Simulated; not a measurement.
# RbRe3: a trial structure relaxed, part 2 of 2

Aim: relax RbRe3 from this start, BiF3 (D0_3) type (Fm-3m, No. 225), and see where it ends.

DFT PBE, scalar-relativistic, plane waves, PAW. Earlier steps stand in the parts before.

### Step 4. Relaxing cell and atoms (candidate A)

The input, input.yaml:

```yaml
crystal:
  lattice:
    - [0.0, 3.2456677454, 3.2456677454]
    - [3.2456677454, 0.0, 3.2456677454]
    - [3.2456677454, 3.2456677454, 0.0]
  atoms:
    - { symbol: Rb, position: [0.0, 0.0, 0.0] }
    - { symbol: Re, position: [0.5, 0.5, 0.5] }
    - { symbol: Re, position: [0.25, 0.25, 0.25] }
    - { symbol: Re, position: [0.75, 0.75, 0.75] }
basis:
  ecutwfc: 420
kpoints:
  mp_grid: { grid: [12, 12, 12] }
hamiltonian:
  xc: pbe
scf:
  occupations: { method: gaussian, width: 0.1 }
output:
  forces: true
  stress: true
  eigenvalues: true
relax:
  adjacent_minimum: "off"
  f_tol: 0.01
  max_steps: 80
  cell: { stress_tol: 0.05 }
```

Started as:

```bash
dft run input.yaml --threads 1 --pin off --max-ram 2560MiB --backend cpu --events-out ev --progress --plain --runs-dir out
```

What it wrote:

```text
Warning: RAYON_NUM_THREADS=1 ignored (pool sized by the plan → 1); use --threads N
Engine: dft, aarch64-unknown-linux-gnu
Pseudopotentials: kind: paw
Pseudopotential: Rb, paw, valence charge 9, recommended cutoff 420 eV (normal), Rb.paw
Pseudopotential: Re, paw, valence charge 15, recommended cutoff 420 eV (normal), Re.paw
Functional definition: PBE
  parameter kappa = 0.804
  parameter beta = 0.06672455060314922
  exchange = pbe_x(kappa = kappa, mu = beta*pi^2/3)
  correlation = pbe_c(beta = beta)
Crystal: 4 atoms, lattice volume = 68.382 Å³
Basis set: ecut = 420 eV, 1363 PW (Γ), exchange–correlation on 64×64×64 points (8 copies of the dense FFT grid, shifted against one another)
Bands: 33, of which v1, the nominal top of the filled ones, is band 27 counted from 1 (26 counted from 0)
Symmetry: 48 space group operations
Space group: Fm-3m (ITA 225), of the structure as read, at distance tolerance 4.1e-5 Å
k-points: 72 of 1728
Non-local potential: Rb, projectors of the file, l = 0: 3, l = 1: 2, l = 2: 2
Non-local potential: Re, projectors of the file, l = 0: 3, l = 1: 2, l = 2: 2, l = 3: 1
PAW form: soft (Blöchl's): semilocal exchange-correlation on the pseudo side does not see the compensation charge
PAW one-centre angular grid: Rb, 110 points (default); XC on 64 Gauss nodes
PAW one-centre angular grid: Re, 590 points (default); XC on 64 Gauss nodes
Initial density: superposition of atomic densities (neutral atoms: chi_scale 0, normalization atom), corrected by the library's trained network
Initial wavefunctions: pseudopotential atomic-orbital guess
Functional: x = pbe(κ = 0.804, μ = 0.2195149727645171), c = pbe(β = 0.06672455060314922)
SCF iter   1: F=—  HF=-35863.913475 eV  |F-HF|=—  |Δ(HF+E_count)|=         —  Δρ=1.93e-2  dr2=4.33e-1  ethr=1.77e-3  ⟨swp⟩=5.8  Hψ=9410  notcnv=0
preconditioner: auto → Kerker (q_TF=auto, 2.623 Å⁻¹)  [metal: Δε(μ)=0.018 eV  Ē_g=6.143 eV  σ=0.100 eV  W_gap=0.10  n_scr=14 (ndim 8)  ℏωp=23.8 eV  f_vac=0.000  D(μ)=3.45/eV (n_scr^D=26)]
SCF iter   2: F=—  HF=-35863.874464 eV  |F-HF|=—  |Δ(HF+E_count)|=   3.90e-2  Δρ=9.98e-3  dr2=1.10e-1  ethr=8.01e-4  ⟨swp⟩=1.1  Hψ=2965  notcnv=0
SCF iter   3: F=—  HF=-35863.860514 eV  |F-HF|=—  |Δ(HF+E_count)|=   1.39e-2  Δρ=1.18e-3  dr2=8.61e-4  ethr=2.03e-4  ⟨swp⟩=2.0  Hψ=2904  notcnv=0
SCF iter   4: F=—  HF=-35863.860388 eV  |F-HF|=—  |Δ(HF+E_count)|=   1.26e-4  Δρ=2.70e-4  dr2=9.42e-5  ethr=1.59e-6  ⟨swp⟩=2.7  Hψ=3988  notcnv=0
SCF iter   5: F=—  HF=-35863.860373 eV  |F-HF|=—  |Δ(HF+E_count)|=   1.50e-5  Δρ=7.52e-5  dr2=3.76e-6  ethr=1.74e-7  ⟨swp⟩=2.0  Hψ=3290  notcnv=0  defer=8
SCF iter   6: F=—  HF=-35863.860373 eV  |F-HF|=—  |Δ(HF+E_count)|=   3.02e-7  Δρ=1.48e-5  dr2=1.71e-7  ethr=6.96e-9  ⟨swp⟩=2.3  Hψ=3056  notcnv=0  defer=12
SCF iter   7: F=-35863.860373 eV  HF=-35863.860373 eV  |F-HF|=1.82e-10  |Δ(HF+E_count)|=  7.93e-10  Δρ=1.91e-6  dr2=1.71e-9  ethr=1.85e-10  ⟨swp⟩=9.1  Hψ=9409  notcnv=0
SCF 1 converged in 7 iterations: F = -35863.860373 eV  dr2 = 1.71e-9
relax step   1: F+E_penalty+E_count = -35863.86037284 eV  Δ(F+E_penalty+E_count) = +0.000e0 eV  max|allowed force component| = 6.939e-17 eV/Å  Δτ_max = 0.0000 Å  P = +0.444 GPa  Ω = 68.382 Å³  (7 SCF iters, dr2 threshold 1.00e-7 eV, accepted)
Crystal: 4 atoms, lattice volume = 68.942 Å³
Initial density: handed on by an earlier stage of this run
Initial wavefunctions: those handed on with the density
iter 1 solved again at ethr=5.53e-7 eV; its pass at ethr=3.10e-3 eV (dr2=2.99e-4 eV) is discarded
SCF iter   1: F=—  HF=-35863.859062 eV  |F-HF|=—  |Δ(HF+E_count)|=         —  Δρ=5.34e-4  dr2=3.19e-4  ethr=5.53e-7  ⟨swp⟩=2.0  Hψ=10846  notcnv=0
preconditioner: auto → Kerker (q_TF=auto, 2.619 Å⁻¹)  [metal: Δε(μ)=0.009 eV  Ē_g=6.041 eV  σ=0.100 eV  W_gap=0.05  n_scr=14 (ndim 8)  ℏωp=23.7 eV  f_vac=0.000  D(μ)=3.54/eV (n_scr^D=26)]
SCF iter   2: F=—  HF=-35863.859024 eV  |F-HF|=—  |Δ(HF+E_count)|=   3.87e-5  Δρ=3.15e-4  dr2=1.22e-4  ethr=5.53e-7  ⟨swp⟩=1.1  Hψ=2383  notcnv=0
SCF iter   3: F=—  HF=-35863.858985 eV  |F-HF|=—  |Δ(HF+E_count)|=   3.82e-5  Δρ=7.23e-5  dr2=4.91e-6  ethr=2.26e-7  ⟨swp⟩=2.0  Hψ=3406  notcnv=0
iter 4 did not close the SCF: its close was put off for the readings that it lacked (scf_convergence_deferred on its scf_iter line)
SCF iter   4: F=-35863.858984 eV  HF=-35863.858984 eV  |F-HF|=1.81e-8  |Δ(HF+E_count)|=   1.17e-6  Δρ=1.34e-5  dr2=8.49e-8  ethr=9.10e-9  ⟨swp⟩=2.0  Hψ=3442  notcnv=0
iter 5 did not close the SCF: its close was put off for the readings that it lacked (scf_convergence_deferred on its scf_iter line)
SCF iter   5: F=-35863.858984 eV  HF=-35863.858984 eV  |F-HF|=2.65e-9  |Δ(HF+E_count)|=   5.28e-9  Δρ=2.31e-6  dr2=5.36e-9  ethr=1.57e-10  ⟨swp⟩=2.0  Hψ=2783  notcnv=0
SCF iter   6: F=-35863.858984 eV  HF=-35863.858984 eV  |F-HF|=1.46e-11  |Δ(HF+E_count)|=  2.04e-10  Δρ=4.67e-7  dr2=6.82e-11  ethr=9.92e-12  ⟨swp⟩=1.0  Hψ=6053  notcnv=0
SCF 2 converged in 6 iterations: F = -35863.858984 eV  dr2 = 6.82e-11
relax step   2: F+E_penalty+E_count = -35863.85898415 eV  Δ(F+E_penalty+E_count) = +1.389e-3 eV  max|allowed force component| = 2.752e-16 eV/Å  Δτ_max = 0.0000 Å  P = -1.036 GPa  Ω = 68.942 Å³  energy of the carried Pulay correction = -3.336e-4 eV  (6 SCF iters, dr2 threshold 4.00e-7 eV, rejected (line search))
Crystal: 4 atoms, lattice volume = 68.549 Å³
iter 1 solved again at ethr=2.66e-7 eV; its pass at ethr=3.10e-3 eV (dr2=1.44e-4 eV) is discarded
SCF iter   1: F=—  HF=-35863.860535 eV  |F-HF|=—  |Δ(HF+E_count)|=         —  Δρ=3.73e-4  dr2=1.53e-4  ethr=2.66e-7  ⟨swp⟩=2.0  Hψ=10824  notcnv=0
preconditioner: auto → Kerker (q_TF=auto, 2.622 Å⁻¹)  [metal: Δε(μ)=0.006 eV  Ē_g=6.067 eV  σ=0.100 eV  W_gap=0.04  n_scr=14 (ndim 8)  ℏωp=23.7 eV  f_vac=0.000  D(μ)=3.53/eV (n_scr^D=26)]
SCF iter   2: F=—  HF=-35863.860509 eV  |F-HF|=—  |Δ(HF+E_count)|=   2.58e-5  Δρ=2.21e-4  dr2=5.90e-5  ethr=2.66e-7  ⟨swp⟩=1.1  Hψ=2383  notcnv=0
SCF iter   3: F=—  HF=-35863.860502 eV  |F-HF|=—  |Δ(HF+E_count)|=   7.04e-6  Δρ=5.04e-5  dr2=2.29e-6  ethr=1.09e-7  ⟨swp⟩=2.0  Hψ=3409  notcnv=0
SCF iter   4: F=—  HF=-35863.860501 eV  |F-HF|=—  |Δ(HF+E_count)|=   8.57e-7  Δρ=8.88e-6  dr2=3.87e-8  ethr=4.24e-9  ⟨swp⟩=2.0  Hψ=3423  notcnv=0
SCF iter   5: F=—  HF=-35863.860501 eV  |F-HF|=—  |Δ(HF+E_count)|=   2.12e-9  Δρ=1.53e-6  dr2=2.36e-9  ethr=7.17e-11  ⟨swp⟩=2.0  Hψ=2819  notcnv=0
SCF iter   6: F=-35863.860501 eV  HF=-35863.860501 eV  |F-HF|=7.28e-12  |Δ(HF+E_count)|=  5.82e-11  Δρ=3.10e-7  dr2=3.06e-11  ethr=1.00e-12  ⟨swp⟩=4.0  Hψ=10589  notcnv=0
SCF 3 converged in 6 iterations: F = -35863.860501 eV  dr2 = 3.06e-11
relax step   3: F+E_penalty+E_count = -35863.86050117 eV  Δ(F+E_penalty+E_count) = -1.283e-4 eV  max|allowed force component| = 2.382e-16 eV/Å  Δτ_max = 0.0000 Å  P = -0.005 GPa  Ω = 68.549 Å³  energy of the carried Pulay correction = -9.977e-5 eV  (6 SCF iters, accepted)
Initial wavefunctions: pseudopotential atomic-orbital guess (no wavefunctions were taken with the density)
iter 1 solved again at ethr=1.62e-7 eV; its pass at ethr=3.10e-3 eV (dr2=8.74e-5 eV) is discarded
SCF iter   1: F=—  HF=-35863.860576 eV  |F-HF|=—  |Δ(HF+E_count)|=         —  Δρ=6.60e-6  dr2=5.00e-9  ethr=1.62e-7  ⟨swp⟩=3.4  Hψ=15934  notcnv=0
eigensolver tolerance schedule: the retry pair's looser diagonalisation over-reported the residual by 17475.46 of it (diagonalisation noise at 10.41 of the residual, at the tolerance the schedule requests for it); recorded, not acted on — ethr = c·dr2/N_el stays at c = 1.0e-1
preconditioner: auto → Kerker (q_TF=auto, 2.622 Å⁻¹)  [metal: Δε(μ)=0.007 eV  Ē_g=6.069 eV  σ=0.100 eV  W_gap=0.04  n_scr=14 (ndim 8)  ℏωp=23.7 eV  f_vac=0.000  D(μ)=3.53/eV (n_scr^D=26)]
SCF iter   2: F=—  HF=-35863.860587 eV  |F-HF|=—  |Δ(HF+E_count)|=   1.11e-5  Δρ=3.62e-6  dr2=1.32e-9  ethr=9.26e-12  ⟨swp⟩=3.5  Hψ=5872  notcnv=0
SCF iter   3: F=—  HF=-35863.860587 eV  |F-HF|=—  |Δ(HF+E_count)|=  7.28e-11  Δρ=7.70e-7  dr2=4.90e-11  ethr=2.44e-12  ⟨swp⟩=2.3  Hψ=4216  notcnv=0
iter 4 did not close the SCF: its close was put off for the readings that it lacked (scf_convergence_deferred on its scf_iter line)
SCF iter   4: F=-35863.860587 eV  HF=-35863.860587 eV  |F-HF|=1.46e-11  |Δ(HF+E_count)|=  4.37e-11  Δρ=1.08e-7  dr2=3.85e-12  ethr=1.00e-12  ⟨swp⟩=1.0  Hψ=2376  notcnv=0
iter 5 did not close the SCF: its close was put off for the readings that it lacked (scf_convergence_deferred on its scf_iter line)
SCF iter   5: F=-35863.860587 eV  HF=-35863.860587 eV  |F-HF|=2.18e-11  |Δ(HF+E_count)|=  1.46e-11  Δρ=2.49e-8  dr2=4.32e-13  ethr=1.00e-12  ⟨swp⟩=1.0  Hψ=2376  notcnv=0
iter 6 did not close the SCF: its close was put off for the readings that it lacked (scf_convergence_deferred on its scf_iter line)
SCF iter   6: F=-35863.860587 eV  HF=-35863.860587 eV  |F-HF|=1.46e-11  |Δ(HF+E_count)|=    0.00e0  Δρ=9.16e-9  dr2=5.46e-14  ethr=1.00e-12  ⟨swp⟩=1.0  Hψ=2376  notcnv=0
iter 7 did not close the SCF: its close was put off for the readings that it lacked (scf_convergence_deferred on its scf_iter line)
SCF iter   7: F=-35863.860587 eV  HF=-35863.860587 eV  |F-HF|=0.00e0  |Δ(HF+E_count)|=  1.46e-11  Δρ=2.91e-9  dr2=6.57e-15  ethr=1.00e-12  ⟨swp⟩=1.0  Hψ=2376  notcnv=0
SCF iter   8: F=-35863.860587 eV  HF=-35863.860587 eV  |F-HF|=7.28e-12  |Δ(HF+E_count)|=  1.46e-11  Δρ=2.95e-10  dr2=1.02e-16  ethr=1.00e-12  ⟨swp⟩=1.0  Hψ=5040  notcnv=0
SCF 4 converged in 8 iterations: F = -35863.860587 eV  dr2 = 1.02e-16
relax step   4: F+E_penalty+E_count = -35863.86058708 eV  Δ(F+E_penalty+E_count) = -8.591e-5 eV  max|allowed force component| = 2.128e-16 eV/Å  Δτ_max = 0.0000 Å  P = -0.005 GPa  Ω = 68.549 Å³  stress off target by 4.77e-3 GPa  SCF on the basis re-selected at this cell (its energy is not comparable with the rows above)  (8 SCF iters)
basis re-selected at this cell: Δ(F+E_penalty+E_count) = -8.591e-5 eV, ΔP = +0.000 GPa vs the last step (what re-selecting the basis moved, of the pressure what is left beyond the Pulay correction that the steps carried, after the strain that the cell walked since its last selection, with what the two solves' SCF thresholds leave and, on support functions, any second-order correction that the steps lacked; it is no measure of the basis error at this ecutwfc). This SCF's stress stands 4.77e-3 GPa from its target on what of the cell is left free (relax.cell.stress_tol is 5.00e-2 GPa) and its largest allowed force component is 2.13e-16 eV/Å (relax.f_tol is 1.00e-2 eV/Å): within both
SCF converged after 8 iterations
Free energy (F): -35863.860587 eV
Harris-Foulkes:  -35863.860587 eV  (|F-HF|=7.28e-12)
Internal energy: -35863.842945 eV  (E = F + TS)
E sigma→0 (E₀):  -35863.851766 eV
Entropy (-TS):   -0.017642 eV (-4.411 meV/atom)
Fermi energy:    19.074188 eV
--- Per-component energies (eV) ---
  E_band       = -376.743775
  E_kinetic    = 1810.129825
  E_local      = -3150.540836  (includes V_loc(G=0)·N_el)
  E_nonlocal   = 327.948869
  E_hartree    = 1074.190339
  E_xc         = -1338.675439
  E_vxc        = -1044.830729  (∫ρ·V_xc dr)
  E_paw        = -28596.232899  (= ΣΔE_a)
  E_vpaw       = -467.831355  (= ΣTr[D̂ρ^β])
  E_aug_tail   = -0.000228  (compensation charges beyond the density's cutoff)
  E_ewald      = -5990.662576
  E_smearing   = -0.017642  (= −TS)
  E_closure    = 0.000000  (closes the sum)
  Σ components = -35863.860587   (vs F -35863.860587, Δ=0.00e0)
--- Forces (eV/Å), atoms counted from 1 ---
  atom   1  Rb    -0.00000000    -0.00000000     0.00000000
  atom   2  Re     0.00000000    -0.00000000    -0.00000000
  atom   3  Re     0.00000000     0.00000000    -0.00000000
  atom   4  Re    -0.00000000    -0.00000000     0.00000000
  max |Σ_I F_I| component: 3.70e-17 eV/Å
--- Stress (GPa, compression-positive) ---
       -0.004766       0.000000       0.000000
        0.000000      -0.004766       0.000000
        0.000000       0.000000      -0.004766
  P = ⅓ Tr σ = -0.0048 GPa (-0.048 kbar)
--- Band table (eV; the first three rows and the last of 72) ---
  k-point 0: bands = ["-60.8597", "-60.7713", "-60.7616", "-22.8384", "-22.8384", "-22.8384", "-22.7164", "-22.7164", "-22.7164", "-22.4593", "-22.4593", "-22.4593", "-7.5916", "7.5798", "7.5798", "7.5798", "11.9855", "14.4851", "14.4851", "16.6691", "16.6691", "16.6691", "17.8863", "17.8863", "17.8863", "19.3553", "19.3553", "19.3553", "20.5165", "20.5165", "20.9567", "20.9567", "24.4983"]
  k-point 1: bands = ["-60.8589", "-60.7715", "-60.7623", "-22.8458", "-22.8438", "-22.8438", "-22.7116", "-22.7116", "-22.7026", "-22.4663", "-22.4586", "-22.4586", "-7.5872", "7.5300", "7.5789", "7.5789", "12.1711", "14.5695", "14.5695", "16.5062", "16.6240", "16.6240", "17.7822", "17.8700", "17.8700", "19.3251", "19.3251", "19.4792", "20.4848", "20.4848", "20.9819", "20.9819", "24.2369"]
  k-point 2: bands = ["-60.8564", "-60.7721", "-60.7642", "-22.8582", "-22.8568", "-22.8568", "-22.7006", "-22.7006", "-22.6742", "-22.4842", "-22.4566", "-22.4566", "-7.5755", "7.4141", "7.5766", "7.5766", "12.6690", "14.8134", "14.8134", "16.1097", "16.5182", "16.5182", "17.6312", "17.8148", "17.8148", "19.1843", "19.1843", "19.6454", "20.4273", "20.4273", "21.0619", "21.0619", "23.0300"]
  k-point 71: bands = ["-60.8389", "-60.7769", "-60.7769", "-22.9706", "-22.8598", "-22.8598", "-22.7348", "-22.6051", "-22.6046", "-22.4877", "-22.4877", "-22.4429", "-7.5163", "7.3871", "7.3871", "7.6364", "14.3069", "15.0374", "15.0374", "16.2610", "16.4088", "16.9825", "16.9825", "18.0033", "18.0033", "18.3629", "18.3706", "18.8189", "20.5310", "20.5310", "21.1528", "21.7691", "21.7995"]
--- Relaxed structure (3 steps of the walk, 2 accepted, 1 SCFs on fresh bases) ---
  F+E_penalty+E_count = -35863.86058708 eV   max|allowed force component| = 2.128e-16 eV/Å   (the final SCF, on the basis selected at the relaxed cell)
  cell:  # Å, volume = 68.5489 Å³
    - [-9.553822561679231e-36, 3.2483060067245786, 3.2483060067245786]
    - [3.2483060067245786, -6.369215041119485e-36, 3.2483060067245786]
    - [3.2483060067245786, 3.2483060067245786, -7.961518801399357e-35]
  atoms:
    - { symbol: Rb, position: [-2.2000823589893016e-35, 2.21939827083293e-35, 1.9219332284410495e-35] }
    - { symbol: Re, position: [0.49999999999999994, 0.49999999999999994, 0.49999999999999994] }
    - { symbol: Re, position: [0.24999999999999997, 0.24999999999999997, 0.24999999999999997] }
    - { symbol: Re, position: [0.7499999999999999, 0.7499999999999999, 0.7499999999999999] }
```

Run time: 42 s. Hardware: 1 thread of Arm Neoverse V1, shared host; peak memory 0.42 GiB.

Step by step:

```
step  energy from step 1 (eV/cell)  largest force component (eV/Å)  pressure (GPa)  volume (Å³)
   1                        0.0000                          0.0000            0.44        68.38
   2                        0.0014                          0.0000           -1.04        68.94
   3                       -0.0001                          0.0000            0.00        68.55
   4                       -0.0002                          0.0000            0.00        68.55
```

Step 1 is the start. Step 4 repeats the geometry before it on a plane-wave basis chosen anew for that cell, so its energy need not be comparable with the rows above. Step 2 was tried and not accepted.

Lengths and angles in the start's conventional setting:

|  | before | after | change |
| --- | --- | --- | --- |
| a (Å) | 6.491 | 6.497 | +0.1 % |
| b (Å) | 6.491 | 6.497 | +0.1 % |
| c (Å) | 6.491 | 6.497 | +0.1 % |
| volume (Å³/atom) | 17.10 | 17.14 | +0.2 % |
| shortest distance (Å) | 2.811 | 2.813 | +0.1 % |
| space group (0.01 Å) | Fm-3m | Fm-3m | same |

The run keeps the 48 symmetry operations of the start, so it could not have lowered the symmetry.

### Step 5. The same system, input altered

The input, input.yaml:

```yaml
crystal:
  lattice:
    - [0.0, 2.59864481, 2.59864481]
    - [2.59864481, 0.0, 2.59864481]
    - [2.59864481, 2.59864481, 0.0]
  atoms:
    - { symbol: Rb, position: [0.0, 0.0, 0.0] }
    - { symbol: Re, position: [0.5, 0.5, 0.5] }
    - { symbol: Re, position: [0.25, 0.25, 0.25] }
    - { symbol: Re, position: [0.75, 0.75, 0.75] }
basis:
  ecutwfc: 420
kpoints:
  mp_grid: { grid: [12, 12, 12] }
hamiltonian:
  xc: pbe
scf:
  occupations: { method: gaussian, width: 0.1 }
  max_iter: 80
output:
  forces: true
  eigenvalues: true
  stress: true
```

Started as:

```bash
dft run input.yaml --threads 1 --pin off --max-ram 2560MiB --backend cpu --events-out ev --progress --plain --runs-dir out
```

What it wrote, cut to the lines that bear on the results:

```text
Warning: RAYON_NUM_THREADS=1 ignored (pool sized by the plan → 1); use --threads N
[...]
Pseudopotentials: kind: paw
Pseudopotential: Rb, paw, valence charge 9, recommended cutoff 420 eV (normal), Rb.paw
Pseudopotential: Re, paw, valence charge 15, recommended cutoff 420 eV (normal), Re.paw
Functional definition: PBE
[...]
Crystal: 4 atoms, lattice volume = 35.097 Å³
Basis set: ecut = 420 eV, 701 PW (Γ), exchange–correlation on 50×50×50 points (8 copies of the dense FFT grid, shifted against one another)
Bands: 33, of which v1, the nominal top of the filled ones, is band 27 counted from 1 (26 counted from 0)
Symmetry: 48 space group operations
Space group: Fm-3m (ITA 225), of the structure as read, at distance tolerance 3.3e-5 Å
k-points: 72 of 1728
[...]
SCF iter   1: F=—  HF=-35832.610575 eV  |F-HF|=—  |Δ(HF+E_count)|=         —  Δρ=7.57e-2  dr2=1.22e0  ethr=1.77e-3  ⟨swp⟩=6.4  Hψ=11693  notcnv=0
[...]
SCF iter   7: F=-35832.143135 eV  HF=-35832.143135 eV  |F-HF|=4.15e-10  |Δ(HF+E_count)|=   6.31e-9  Δρ=3.33e-6  dr2=1.96e-9  ethr=1.85e-10  ⟨swp⟩=4.6  Hψ=7761  notcnv=0
[...]
SCF converged after 7 iterations
Free energy (F): -35832.143135 eV
[...]
E sigma→0 (E₀):  -35832.139995 eV
Entropy (-TS):   -0.006281 eV (-1.570 meV/atom)
Fermi energy:    41.017069 eV
[...]
--- Forces (eV/Å), atoms counted from 1 ---
  atom   1  Rb    -0.00000000     0.00000000     0.00000000
  atom   2  Re     0.00000000     0.00000000    -0.00000000
  atom   3  Re    -0.00000000    -0.00000000     0.00000000
  atom   4  Re     0.00000000     0.00000000     0.00000000
[...]
--- Stress (GPa, compression-positive) ---
      558.693408       0.000000       0.000000
        0.000000     558.693408       0.000000
        0.000000       0.000000     558.693408
  P = ⅓ Tr σ = 558.6934 GPa (5586.934 kbar)
--- Band table (eV; the first three rows and the last of 72) ---
[...]
```

Wall time 6.4 s (1 thread of Arm Neoverse V1, shared host); peak memory 0.34 GiB.

### Step 6. A look at that input

The program finished normally. It gives a pressure of 559 GPa, far from the sound run.

The structure is squeezed far below its natural size. The shortest distance in the input is 2.25 Å, between atoms 1 (Rb) and 3 (Re).

Remedy: use the intended lattice or bond lengths.

| run | ending | energy change | pressure (GPa) | gap (eV) | force (eV/Å) | cycles | time |
| --- | --- | --- | --- | --- | --- | --- | --- |
| step 4 | converged | 0 | 0.0 | 0.00 | 0.00 | - | 42 s |
| altered | converged | +7.93 eV/atom | 558.7 | 0.00 | 0.00 | 7 | 6.4 s |

Changing the structure moves the energy by +7.93 eV/atom, and the pressure goes from 0.0 to 558.7 GPa.

### Step 7. Ranking

This closing draws on all 2 parts.

Formation energies count from the elements, computed with the same settings in runs not shown here.

Rows marked E are candidates relaxed earlier by the same steps.

| candidate | start | space group at the end | atoms | volume (Å³/atom) | energy above the lowest (meV/atom) | gap on the mesh (eV) | formation energy (eV/atom) |
| --- | --- | --- | --- | --- | --- | --- | --- |
| E2 | TiAl3 (D0_22) type (I4/mmm, No. 139) | Fm-3m | 4 | 17.14 | 0.0 | 0.00 | +1.932 |
| A | BiF3 (D0_3) type (Fm-3m, No. 225) | Fm-3m | 4 | 17.14 | 0.0 | 0.00 | +1.932 |
| E1 | Cu3Au (L1_2) type (Pm-3m, No. 221) | Pm-3m | 4 | 18.21 | 744.1 | 0.00 | +2.676 |

**Reading.** E2 and A end within 0.1 meV/atom of each other in the same space group, most likely the same structure. The ranking holds among these candidates alone. The lowest formation energy here, +1.93 eV/atom, is positive, so the elements lie lower than the structures tried; another structure of the compound can lie lower. The runs treat Re without spin-orbit coupling.
